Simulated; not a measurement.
**GeH2F (SMILES [F][GeH2]): UCCSDT(Q)/STO-3G**

Aim: the vertical doublet–quartet gap of GeH2F at UCCSDT(Q)/STO-3G, from 2 runs. 

Program for the calculation: unnamed code.

61 further runs of the same task are left out: 18 that didn't finish, 43 set aside as unsound or not needed.

## (1) The structure to begin with

The species is GeH2F (4 atoms), meant as a doublet with charge 0. As SMILES, `[F][GeH2]`. The shape is that of a PBE0-D4/def2-TZVP optimisation.

Bond lengths: F1–Ge2 1.745 Å, Ge2–H3 1.549 Å, Ge2–H4 1.549 Å. Angles: F1–Ge2–H3 105.4°, F1–Ge2–H4 105.4°, H3–Ge2–H4 113.3°.

## (2) A single-point energy at UCCSDT(Q)/STO-3G

input.yaml reads:

```yaml
crystal:
  periodic: [false, false, false]
  atoms:
    - symbol: F
      position_ang: [0.138200, -0.585400, 1.442000]
    - symbol: Ge
      position_ang: [0.305700, -0.223200, -0.257100]
    - symbol: H
      position_ang: [-1.078800, -0.527800, -0.882000]
    - symbol: H
      position_ang: [0.690400, 1.276000, -0.323100]
basis:
  gaussian: {orbitals: STO-3G}
magnetization: {spin_polarized: true, initial_magnetization: 1}
correlation: {method: ccsdt_q, frozen_orbitals: {F: 1, Ge: 9, H: 0}}
accuracy: high
scf: {omitted_lower_state_checks: [cluster_reference, increment]}
```

Command:

```
$ dft run input.yaml --threads 1 --pin off --max-ram 2610MiB --events-out events.jsonl --progress --plain --runs-dir runs
```

Output:

```text
Warning: RAYON_NUM_THREADS=1 ignored (pool sized by the plan → 1); use --threads N
Functional definition: HF
  name "HF"
  exchange = exact_x
  correlation = 0
these checks for a lower state are left out or cut short: cluster_reference, increment
357 factors; integrals over basis functions are off by at most 4.5e-9 eV
mean field evaluation 1: about -58527.4819 eV, gradient 1.1e1 eV
mean field evaluation 2: about -58527.5266 eV, gradient 1.1e1 eV
mean field evaluation 4: about -58529.0418 eV, gradient 1.3e0 eV
mean field evaluation 8: about -58529.0873 eV, gradient 1.7e-2 eV
mean field -58529.08728501 eV, -2150.9042852837 hartree, gradient 2.8e-8 eV, S^2 0.752723; 0 other end points of the search recorded, 0 dependent functions left out
10 core orbitals not correlated: weight in the atoms' cores, before any rotation towards them, 1.000 or more for the frozen orbitals, at most 0.000 for the correlated occupied ones
reference -58529.08728501 eV, -2150.9042852837 hartree; 12, 11 occupied and 3, 4 virtual orbitals, 357 factors
second order -1.31310117 eV of doubles, -0.00000000 eV of singles
cycle   1  -1.61066755 eV  change   -3.0e-1 eV  update   7.6e-2
cycle   2  -1.81709328 eV  change   -2.1e-1 eV  update   3.5e-2
cycle   3  -1.93072694 eV  change   -1.1e-1 eV  update   2.5e-2
cycle   4  -1.94482732 eV  change   -1.4e-2 eV  update   8.7e-3
cycle   5  -1.95066892 eV  change   -5.8e-3 eV  update   6.2e-3
cycle   6  -1.95076996 eV  change   -1.0e-4 eV  update   2.4e-3
cycle   7  -1.95012213 eV  change    6.5e-4 eV  update   1.2e-3
cycle   8  -1.94960249 eV  change    5.2e-4 eV  update   4.5e-4
cycle   9  -1.94977576 eV  change   -1.7e-4 eV  update   2.4e-4
cycle  10  -1.94997768 eV  change   -2.0e-4 eV  update   9.2e-5
cycle  11  -1.94996098 eV  change    1.7e-5 eV  update   4.9e-5
cycle  12  -1.94996338 eV  change   -2.4e-6 eV  update   2.6e-5
cycle  13  -1.94993745 eV  change    2.6e-5 eV  update   1.1e-5
cycle  14  -1.94992948 eV  change    8.0e-6 eV  update   7.3e-6
cycle  15  -1.94992909 eV  change    3.9e-7 eV  update   2.6e-6
cycle  16  -1.94993160 eV  change   -2.5e-6 eV  update   1.6e-6
cycle  17  -1.94993234 eV  change   -7.4e-7 eV  update   5.7e-7
cycle  18  -1.94993240 eV  change   -5.8e-8 eV  update   2.6e-7
cycle  19  -1.94993230 eV  change    9.6e-8 eV  update   1.9e-7
cycle  20  -1.94993217 eV  change    1.3e-7 eV  update   6.4e-8
cycle  21  -1.94993210 eV  change    6.8e-8 eV  update   3.4e-8
cycle  22  -1.94993197 eV  change    1.4e-7 eV  update   7.1e-8
cycle  23  -1.94993193 eV  change    3.6e-8 eV  update   3.4e-8
cycle  24  -1.94993193 eV  change    5.3e-9 eV  update   1.8e-8
cycle  25  -1.94993193 eV  change  -5.4e-10 eV  update   9.2e-9
cycle  26  -1.94993194 eV  change   -9.4e-9 eV  update   3.8e-9
cycle  27  -1.94993194 eV  change   -1.4e-9 eV  update   1.4e-9
perturbative correction -0.00339192 eV, -0.0001246509 hartree
Total energy: -58531.04060887 eV, -2150.9760686116 hartree
Checks for a lower state left out: cluster_reference, increment
```

Wall time 2.2 s (1 thread of Arm Neoverse V1, shared host); peak memory 0.15 GiB.

## (3) The quartet, same level

input.yaml reads:

```yaml
crystal:
  periodic: [false, false, false]
  atoms:
    - {symbol: F, position_ang: [0.138200, -0.585400, 1.442000]}
    - {symbol: Ge, position_ang: [0.305700, -0.223200, -0.257100]}
    - {symbol: H, position_ang: [-1.078800, -0.527800, -0.882000]}
    - {symbol: H, position_ang: [0.690400, 1.276000, -0.323100]}
basis:
  gaussian: {orbitals: STO-3G}
magnetization: {spin_polarized: true, initial_magnetization: 3}
correlation: {method: ccsdt_q, frozen_orbitals: {F: 1, Ge: 9, H: 0}}
accuracy: high
scf: {omitted_lower_state_checks: [cluster_reference, increment]}
```

Command:

```
$ dft run input.yaml --threads 1 --pin off --max-ram 2610MiB --events-out events.jsonl --progress --plain --runs-dir runs
```

Output:

```text
Warning: RAYON_NUM_THREADS=1 ignored (pool sized by the plan → 1); use --threads N
Functional definition: HF
  name "HF"
  exchange = exact_x
  correlation = 0
these checks for a lower state are left out or cut short: cluster_reference, increment
357 factors; integrals over basis functions are off by at most 4.5e-9 eV
mean field evaluation 1: about -58518.7673 eV, gradient 7.7e0 eV
mean field evaluation 2: about -58518.9373 eV, gradient 7.7e0 eV
mean field evaluation 4: about -58521.1395 eV, gradient 3.0e0 eV
mean field evaluation 8: about -58521.4523 eV, gradient 4.0e-2 eV
mean field evaluation 16: about -58521.3586 eV, gradient 5.8e-1 eV
mean field evaluation 32: about -58521.2728 eV, gradient 2.0e-2 eV
mean field -58521.45144168 eV, -2150.6236732173 hartree, gradient 1.4e-8 eV, S^2 3.755299; 6 other end points of the search recorded, 0 dependent functions left out
10 core orbitals not correlated: weight in the atoms' cores, before any rotation towards them, 1.000 or more for the frozen orbitals, at most 0.000 for the correlated occupied ones
reference -58521.45144168 eV, -2150.6236732173 hartree; 13, 10 occupied and 2, 5 virtual orbitals, 357 factors
second order -0.69217310 eV of doubles, -0.00000000 eV of singles
cycle   1  -0.93642551 eV  change   -2.4e-1 eV  update   4.8e-2
cycle   2  -1.11563254 eV  change   -1.8e-1 eV  update   2.5e-2
cycle   3  -1.13578865 eV  change   -2.0e-2 eV  update   1.3e-2
cycle   4  -1.15796930 eV  change   -2.2e-2 eV  update   9.4e-3
cycle   5  -1.16475794 eV  change   -6.8e-3 eV  update   5.1e-3
cycle   6  -1.16774622 eV  change   -3.0e-3 eV  update   3.7e-3
cycle   7  -1.16838619 eV  change   -6.4e-4 eV  update   1.8e-3
cycle   8  -1.16918368 eV  change   -8.0e-4 eV  update   1.1e-3
cycle   9  -1.16985158 eV  change   -6.7e-4 eV  update   7.6e-4
cycle  10  -1.16987602 eV  change   -2.4e-5 eV  update   4.7e-4
cycle  11  -1.16991114 eV  change   -3.5e-5 eV  update   3.2e-4
cycle  12  -1.16985974 eV  change    5.1e-5 eV  update   2.0e-4
cycle  13  -1.16985192 eV  change    7.8e-6 eV  update   1.2e-4
cycle  14  -1.16988599 eV  change   -3.4e-5 eV  update   7.8e-5
cycle  15  -1.16989425 eV  change   -8.3e-6 eV  update   4.9e-5
cycle  16  -1.16989976 eV  change   -5.5e-6 eV  update   3.8e-5
cycle  17  -1.16989698 eV  change    2.8e-6 eV  update   2.9e-5
cycle  18  -1.16990651 eV  change   -9.5e-6 eV  update   1.9e-5
cycle  19  -1.16991510 eV  change   -8.6e-6 eV  update   1.3e-5
cycle  20  -1.16992194 eV  change   -6.8e-6 eV  update   7.4e-6
cycle  21  -1.16992520 eV  change   -3.3e-6 eV  update   5.0e-6
cycle  22  -1.16992622 eV  change   -1.0e-6 eV  update   3.3e-6
cycle  23  -1.16992686 eV  change   -6.5e-7 eV  update   1.9e-6
cycle  24  -1.16992757 eV  change   -7.0e-7 eV  update   1.4e-6
cycle  25  -1.16992819 eV  change   -6.2e-7 eV  update   9.6e-7
cycle  26  -1.16992853 eV  change   -3.4e-7 eV  update   6.1e-7
cycle  27  -1.16992863 eV  change   -9.4e-8 eV  update   4.5e-7
cycle  28  -1.16992857 eV  change    5.8e-8 eV  update   3.1e-7
cycle  29  -1.16992857 eV  change   -5.9e-9 eV  update   2.5e-7
cycle  30  -1.16992860 eV  change   -2.4e-8 eV  update   2.2e-7
cycle  31  -1.16992866 eV  change   -5.7e-8 eV  update   1.9e-7
cycle  32  -1.16992869 eV  change   -3.6e-8 eV  update   1.1e-7
cycle  33  -1.16992871 eV  change   -1.4e-8 eV  update   7.5e-8
cycle  34  -1.16992871 eV  change   -4.9e-9 eV  update   6.2e-8
cycle  35  -1.16992870 eV  change    1.3e-8 eV  update   3.3e-8
cycle  36  -1.16992870 eV  change   -6.8e-9 eV  update   2.4e-8
cycle  37  -1.16992861 eV  change    9.4e-8 eV  update   5.5e-8
cycle  38  -1.16992859 eV  change    2.4e-8 eV  update   3.0e-8
cycle  39  -1.16992859 eV  change   -7.4e-9 eV  update   2.0e-8
cycle  40  -1.16992862 eV  change   -2.9e-8 eV  update   1.3e-8
cycle  41  -1.16992864 eV  change   -1.4e-8 eV  update   9.7e-9
cycle  42  -1.16992864 eV  change   -2.8e-9 eV  update   4.4e-9
cycle  43  -1.16992864 eV  change   2.6e-10 eV  update   3.4e-9
cycle  44  -1.16992864 eV  change  -5.7e-10 eV  update   1.6e-9
perturbative correction -0.00042983 eV, -0.0000157959 hartree
Total energy: -58522.62180015 eV, -2150.6666830977 hartree
Checks for a lower state left out: cluster_reference, increment
```

Run time: 2.4 s. Hardware: 1 thread of Arm Neoverse V1, shared host; peak memory 0.14 GiB.

## (4) Results

Level: UCCSDT(Q)/STO-3G, 10 core orbitals frozen.

| quantity | value |
| --- | --- |
| doublet: total energy | -2150.97607 Eh |
| doublet: correlation energy (10 core orbitals frozen) | -71.8 mEh |
| doublet: ⟨S²⟩ of the reference determinant | 0.753 |
| doublet: T1 diagnostic | 0.014 |
| quartet: total energy | -2150.66668 Eh |
| quartet: correlation energy (10 core orbitals frozen) | -43.0 mEh |
| quartet: ⟨S²⟩ of the reference determinant | 3.755 |
| quartet: T1 diagnostic | 0.012 |
| vertical energy of the quartet above the doublet | 8.419 eV |

**Reading.** At this shape the quartet lies 8.42 eV (812 kJ/mol) above the doublet. In a minimal basis such a difference can be off by several eV, whatever the method.
